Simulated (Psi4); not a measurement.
# One shape, several levels: C2H4Br2 (1,2-dibromoethane)

We compute a comparison of 6 runs (BLYP/6-31G*, M06-L/6-31G*, PBE0/6-31G*, SVWN5/6-31G*, TPSS/6-31G*, revPBE/6-31G*) of C2H4Br2 (1,2-dibromoethane). 

The results are computed with Psi4 1.11.

5 further runs of the same task are left out: 4 that didn't finish, 1 set aside as unsound or not needed. Runs told in other sessions of the task aren't counted.

## Step 1: The system as given

C2H4Br2 has 8 atoms, charge 0, and is taken as a singlet. SMILES: `BrCCBr`. The C3–H7 distance was set to 1.631 Å, away from the relaxed value. At this shape a bond of the SMILES string is far longer than usual.

Bond lengths: Br1–C2 1.948 Å, C2–C3 1.500 Å, C3–Br4 1.948 Å, C2–H5 1.087 Å, C2–H6 1.087 Å, C3–H8 1.087 Å. Angles: Br1–C2–C3 109.0°, C2–C3–Br4 109.0°, Br1–C2–H5 106.6°, Br1–C2–H6 106.6°, C3–C2–H5 112.2°, C3–C2–H6 112.2°, C2–C3–H8 112.2°, Br4–C3–H8 106.6°, H5–C2–H6 110.0°. A long bond or contact: C3–H7 1.631 Å.

## Step 2: Energy and gradient at BLYP/6-31G(d) (spherical functions) (run 1)

calc.in

```
memory 2200 mb

molecule {
  0 1
  Br     4.04514396     0.87272655    -1.34995231
  C      1.30870715    -1.46032933    -0.56535692
  C     -1.16244991    -0.08721653    -0.77778104
  Br    -3.89888672    -2.42025351     0.00677656
  H      1.65335540    -2.14828412     1.33929804
  H      1.45495306    -3.00776936    -1.90844197
  H     -1.38182443     2.23399643     1.23686354
  H     -1.50707926     0.60075716    -2.68245490
  units bohr
  symmetry c1
}

set globals {
  basis 6-31G*
  reference rks
  puream true
  e_convergence 1e-09
  d_convergence 1e-08
  scf_type pk
  dft_radial_points 99
  dft_spherical_points 590
}

result, w = gradient('blyp', return_wfn=True)
oeprop(w, 'MAYER_INDICES', 'QUADRUPOLE', 'LOWDIN_CHARGES', title='BLYP')
print_variables()
```

The run is started by

```
$ psi4 calc.in calc.out -n 1
```

calc.out:

```text
[...]
  Running in c1 symmetry.
[...]
  Nuclear repulsion =  416.804651605437130
[...]
  Multiplicity = 1
[...]
  Nalpha       = 43
  Nbeta        = 43
[...]
    Number of basis functions: 100
[...]
   @RKS iter   1: -5225.43564958993102   -2.34555e+00   2.22466e-02 DIIS/ADIIS
[...]
   @RKS iter  13: -5226.24707648339336   -2.72848e-12   3.12923e-09 DIIS
[...]
  @RKS Final Energy: -5226.24707648339336
   => Energetics <=
    Nuclear Repulsion Energy =            416.8046516054371295
    One-Electron Energy =               -8098.4530976217474745
    Two-Electron Energy =                2650.2178118376632483
    DFT Exchange-Correlation Energy =    -194.8164423047467437
    Empirical Dispersion Energy =           0.0000000000000000
    VV10 Nonlocal Energy =                  0.0000000000000000
    Total Energy =                      -5226.2470764833933572
[...]
  -Total Gradient:
     Atom            X                  Y                   Z
    ------   -----------------  -----------------  -----------------
       1       -0.016058863771    -0.011058933577     0.004612622681
       2        0.003392568170    -0.001964710709    -0.010855614249
       3        0.007310704129    -0.053348923032    -0.047716488679
       4        0.011379605016     0.007589202426    -0.003400336826
       5       -0.000978308461     0.003616255378    -0.005336505969
       6        0.001352774501     0.005807122310     0.005397535412
       7       -0.008800935740     0.060059271629     0.056587565123
       8        0.002403243126    -0.010700031778     0.000711680385
[...]
 Multipole Moments:
 ------------------------------------------------------------------------------------
     Multipole            Electronic (a.u.)      Nuclear  (a.u.)        Total (a.u.)
 ------------------------------------------------------------------------------------
 L = 1.  Multiply by 2.5417464519 to convert [e a0] to [Debye]
 Dipole X            :          0.0296267           -0.0390176           -0.0093909
 Dipole Y            :         -0.5842003            0.4129328           -0.1712675
 Dipole Z            :         -0.4309544            0.3584487           -0.0725058
 Magnitude           :                                                    0.1862199
 L = 2.  Multiply by 1.3450342976 to convert [e a0^2] to [Debye ang]
 Quadrupole XX       :      -1172.2923473         1131.7237183          -40.5686290
 Quadrupole XY       :       -437.2795756          435.8055581           -1.4740175
[...]
```

Wall time 39 s (1 thread of Intel Xeon Platinum 8175M at 2.50GHz (Skylake/Cascade Lake), shared host); peak memory 0.86 GiB.

## Step 3: Energy and gradient at M06-L/6-31G(d) (spherical functions) (run 2)

job.json

```json
{
  "schema_name": "qcschema_input",
  "schema_version": 1,
  "molecule": {
    "schema_name": "qcschema_molecule",
    "schema_version": 2,
    "symbols": ["Br", "C", "C", "Br", "H", "H", "H", "H"],
    "geometry": [4.04514396, 0.87272655, -1.34995231, 1.30870715, -1.46032933, -0.56535692, -1.16244991, -0.08721653, -0.77778104, -3.89888672, -2.42025351, 0.00677656, 1.6533554, -2.14828412, 1.33929804, 1.45495306, -3.00776936, -1.90844197, -1.38182443, 2.23399643, 1.23686354, -1.50707926, 0.60075716, -2.6824549],
    "molecular_charge": 0,
    "molecular_multiplicity": 1,
    "fix_symmetry": "c1"
  },
  "driver": "gradient",
  "model": {
    "method": "m06-l",
    "basis": "6-31G*"
  },
  "keywords": {
    "reference": "rks",
    "puream": true,
    "e_convergence": 1e-09,
    "d_convergence": 1e-08,
    "scf_type": "pk",
    "dft_radial_points": 99,
    "dft_spherical_points": 590,
    "scf_properties": ["WIBERG_LOWDIN_INDICES", "MULLIKEN_CHARGES", "MAYER_INDICES"]
  }
}
```

The run is started by

```
$ psi4 --qcschema job.json -n 1 --memory 2200MB
```

stdout:

```text
[...]
  Running in c1 symmetry.
[...]
  Nuclear repulsion =  416.804651605437130
[...]
  Multiplicity = 1
[...]
  Nalpha       = 43
  Nbeta        = 43
[...]
    Number of basis functions: 100
[...]
   @RKS iter   1: -5225.34066156211520   -2.59093e+00   2.11903e-02 DIIS/ADIIS
[...]
   @RKS iter  13: -5226.02430867686689   -5.45697e-12   3.92145e-09 DIIS
[...]
  @RKS Final Energy: -5226.02430867686689
   => Energetics <=
    Nuclear Repulsion Energy =            416.8046516054371295
    One-Electron Energy =               -8099.4764155426610159
    Two-Electron Energy =                2651.3210154409161987
    DFT Exchange-Correlation Energy =    -194.6735601805595479
    Empirical Dispersion Energy =           0.0000000000000000
    VV10 Nonlocal Energy =                  0.0000000000000000
    Total Energy =                      -5226.0243086768668945
[...]
 Multipole Moments:
 ------------------------------------------------------------------------------------
     Multipole            Electronic (a.u.)      Nuclear  (a.u.)        Total (a.u.)
 ------------------------------------------------------------------------------------
 L = 1.  Multiply by 2.5417464519 to convert [e a0] to [Debye]
 Dipole X            :          0.0352223           -0.0390176           -0.0037953
 Dipole Y            :         -0.5767789            0.4129328           -0.1638461
 Dipole Z            :         -0.4256380            0.3584487           -0.0671893
 Magnitude           :                                                    0.1771281
[...]
  -Total Gradient:
     Atom            X                  Y                   Z
    ------   -----------------  -----------------  -----------------
       1       -0.004489188886    -0.002420813822     0.001418372393
       2        0.001557902007    -0.012179003232    -0.007516275791
       3        0.008766302642    -0.046246529155    -0.053591499066
       4        0.000336790752    -0.000713276768    -0.000566036781
       5       -0.000120790313     0.002804635103    -0.002152499508
       6        0.002048578600     0.003396318483     0.002718676949
       7       -0.009604434225     0.065160366544     0.061023429537
       8        0.001496793614    -0.009805342391    -0.001346823795
[...]
```

The result, in JSON:

```text
{
 "driver": "gradient",
 "model": {
  "method": "m06-l",
  "basis": "6-31G*"
 },
 "success": true,
 "return_result": [-0.004489188885958936, -0.0024208138217705066, 0.0014183723931282463, 0.001557902007326484, -0.012179003231883638, -0.007516275790884715, 0.008766302641612215, -0.046246529155472824, -0.05359149906586999, 0.00033679075239322065, -0.0007132767679545876, -0.0005660367813874988, -0.00012079031294158493, 0.002804635103103595, -0.002152499508173644, 0.0020485785999976858, 0.0033963184831986015, 0.0027186769489507268, -0.009604434225169413, 0.06516036654383485, 0.06102342953696163, 0.0014967936139162197, -0.009805342390924413, -0.0013468237948177364],
 "properties": {
  "calcinfo_nbasis": 100,
  "calcinfo_nmo": 100,
  "calcinfo_nalpha": 43,
  "calcinfo_nbeta": 43,
  "calcinfo_natom": 8,
  "nuclear_repulsion_energy": 416.80465160543713,
  "return_energy": -5226.024308676867,
  "return_gradient": [-0.004489188885958936, -0.0024208138217705066, 0.0014183723931282463, 0.001557902007326484, -0.012179003231883638, -0.007516275790884715, 0.008766302641612215, -0.046246529155472824, -0.05359149906586999, 0.00033679075239322065, -0.0007132767679545876, -0.0005660367813874988, -0.00012079031294158493, 0.002804635103103595, -0.002152499508173644, 0.0020485785999976858, 0.0033963184831986015, 0.0027186769489507268, -0.009604434225169413, 0.06516036654383485, 0.06102342953696163, 0.0014967936139162197, -0.009805342390924413, -0.0013468237948177364],
  "scf_one_electron_energy": -8099.476415542661,
  "scf_two_electron_energy": 2651.321015440916,
  "scf_xc_energy": -194.67356018055955,
  "scf_dipole_moment": [-0.0037952691100995306, -0.16384612972144286, -0.06718931194833244],
  "scf_total_energy": -5226.024308676867,
  "scf_total_gradient": [-0.004489188885958936, -0.0024208138217705066, 0.0014183723931282463, 0.001557902007326484, -0.012179003231883638, -0.007516275790884715, 0.008766302641612215, -0.046246529155472824, -0.05359149906586999, 0.00033679075239322065, -0.0007132767679545876, -0.0005660367813874988, -0.00012079031294158493, 0.002804635103103595, -0.002152499508173644, 0.0020485785999976858, 0.0033963184831986015, 0.0027186769489507268, -0.009604434225169413, 0.06516036654383485, 0.06102342953696163, 0.0014967936139162197, -0.009805342390924413, -0.0013468237948177364],
  "scf_iterations": 13
 }
}
```

Wall time 73 s (1 thread of Intel Xeon Platinum 8175M at 2.50GHz (Skylake/Cascade Lake), shared host); peak memory 1.1 GiB.

Runs 3 to 5 aren't shown in full; the table further down has their settings and results.

## Step 4: The energy at revPBE/6-31G(d) (spherical functions) (run 6)

c2h4br2.py

```python
import psi4

psi4.set_memory(2200000000)
psi4.set_num_threads(1)
psi4.core.set_output_file('c2h4br2.out', False)

geom = psi4.geometry("""
Br     4.04514396     0.87272655    -1.34995231
C      1.30870715    -1.46032933    -0.56535692
C     -1.16244991    -0.08721653    -0.77778104
Br    -3.89888672    -2.42025351     0.00677656
H      1.65335540    -2.14828412     1.33929804
H      1.45495306    -3.00776936    -1.90844197
H     -1.38182443     2.23399643     1.23686354
H     -1.50707926     0.60075716    -2.68245490
units bohr
symmetry c1
no_reorient
no_com
""")

psi4.set_options(dict(puream=True, e_convergence=1e-09, d_convergence=1e-08, scf_type='pk', dft_radial_points=99, dft_spherical_points=590))

energy_value, wavefunction = psi4.energy("revpbe/6-31G*", molecule=geom, return_wfn=True)
psi4.oeprop(wavefunction, "LOWDIN_CHARGES", "MULLIKEN_CHARGES", "DIPOLE", title="REVPBE")
print(f'revpbe/6-31G* energy: {energy_value:.10f} Eh')
```

The run is started by

```
$ python c2h4br2.py
```

c2h4br2.out:

```text
[...]
  Running in c1 symmetry.
[...]
  Nuclear repulsion =  416.804651605437130
[...]
  Multiplicity = 1
[...]
  Nalpha       = 43
  Nbeta        = 43
[...]
    Number of basis functions: 100
[...]
   @RKS iter   1: -5225.01665240908824   -2.37550e+00   2.20464e-02 ADIIS/DIIS
[...]
   @RKS iter  12: -5225.78668325388662   -3.36513e-11   9.93973e-09 DIIS
[...]
  @RKS Final Energy: -5225.78668325388662
   => Energetics <=
    Nuclear Repulsion Energy =            416.8046516054371295
    One-Electron Energy =               -8098.9666703220755153
    Two-Electron Energy =                2650.7504317464631640
    DFT Exchange-Correlation Energy =    -194.3750962837116560
    Empirical Dispersion Energy =           0.0000000000000000
    VV10 Nonlocal Energy =                  0.0000000000000000
    Total Energy =                      -5225.7866832538866220
[...]
 Multipole Moments:
 ------------------------------------------------------------------------------------
     Multipole            Electronic (a.u.)      Nuclear  (a.u.)        Total (a.u.)
 ------------------------------------------------------------------------------------
 L = 1.  Multiply by 2.5417464519 to convert [e a0] to [Debye]
 Dipole X            :         -6.2234296            6.2159516           -0.0074780
 Dipole Y            :         65.6078072          -65.7700186           -0.1622114
 Dipole Z            :         57.0192238          -57.0847143           -0.0654905
 Magnitude           :                                                    0.1750928
[...]
  Mulliken Charges: (a.u.)
   Center  Symbol    Alpha    Beta     Spin     Total
       1    BR    17.53226 17.53226  0.00000 -0.06452
       2     C     3.18823  3.18823  0.00000 -0.37646
       3     C     3.14295  3.14295  0.00000 -0.28589
       4    BR    17.52314 17.52314  0.00000 -0.04628
       5     H     0.38363  0.38363  0.00000  0.23275
       6     H     0.38456  0.38456  0.00000  0.23087
       7     H     0.45970  0.45970  0.00000  0.08061
       8     H     0.38554  0.38554  0.00000  0.22892
   Total alpha = 43.00000, Total beta = 43.00000, Total charge = -0.00000
[...]
```

On the terminal:

```text
revpbe/6-31G* energy: -5225.7866832539 Eh
```

It took 25 s on 1 thread of Intel Xeon Platinum 8175M at 2.50GHz (Skylake/Cascade Lake), shared host; peak memory 0.86 GiB.

## Step 5: All runs side by side

```
run                                level      task   energy (Eh)  dipole moment (D)  HOMO energy (eV)  LUMO energy (eV)  wall time
  1    BLYP/6-31G* (spherical functions)  gradient  -5226.247076               0.47             -6.51             -1.70       39 s
  2   M06-L/6-31G* (spherical functions)  gradient  -5226.024309               0.45             -6.94             -1.58       73 s
  3    PBE0/6-31G* (spherical functions)  gradient  -5225.551265               0.37             -7.99             -0.83       59 s
  4   SVWN5/6-31G* (spherical functions)    energy  -5218.407760               0.33             -6.79             -1.87       17 s
  5    TPSS/6-31G* (spherical functions)  gradient  -5226.081818               0.47             -6.86             -1.67       81 s
  6  revPBE/6-31G* (spherical functions)    energy  -5225.786683               0.45             -6.67             -1.74       25 s
```

## Step 6: Results

```
            quantity           value
 run 6: total energy  -5225.78668 Eh
run 6: dipole moment          0.45 D
  run 6: HOMO energy        -6.67 eV
  run 6: LUMO energy        -1.74 eV
run 6: HOMO–LUMO gap         4.93 eV
```

**Reading.** The dipole moment (its size) runs from 0.33 D (SVWN5/6-31G*) to 0.47 D (BLYP/6-31G*). The HOMO–LUMO gap runs from 4.81 eV (BLYP/6-31G*) to 7.16 eV (PBE0/6-31G*). Totals of different functionals can't be ranked against each other. In all runs a closed-shell determinant meets a far-stretched bond; if it breaks into open shells, such a determinant describes it badly, and no broken-symmetry solution was shown. All runs together took 4.9 min, the longest 81 s.
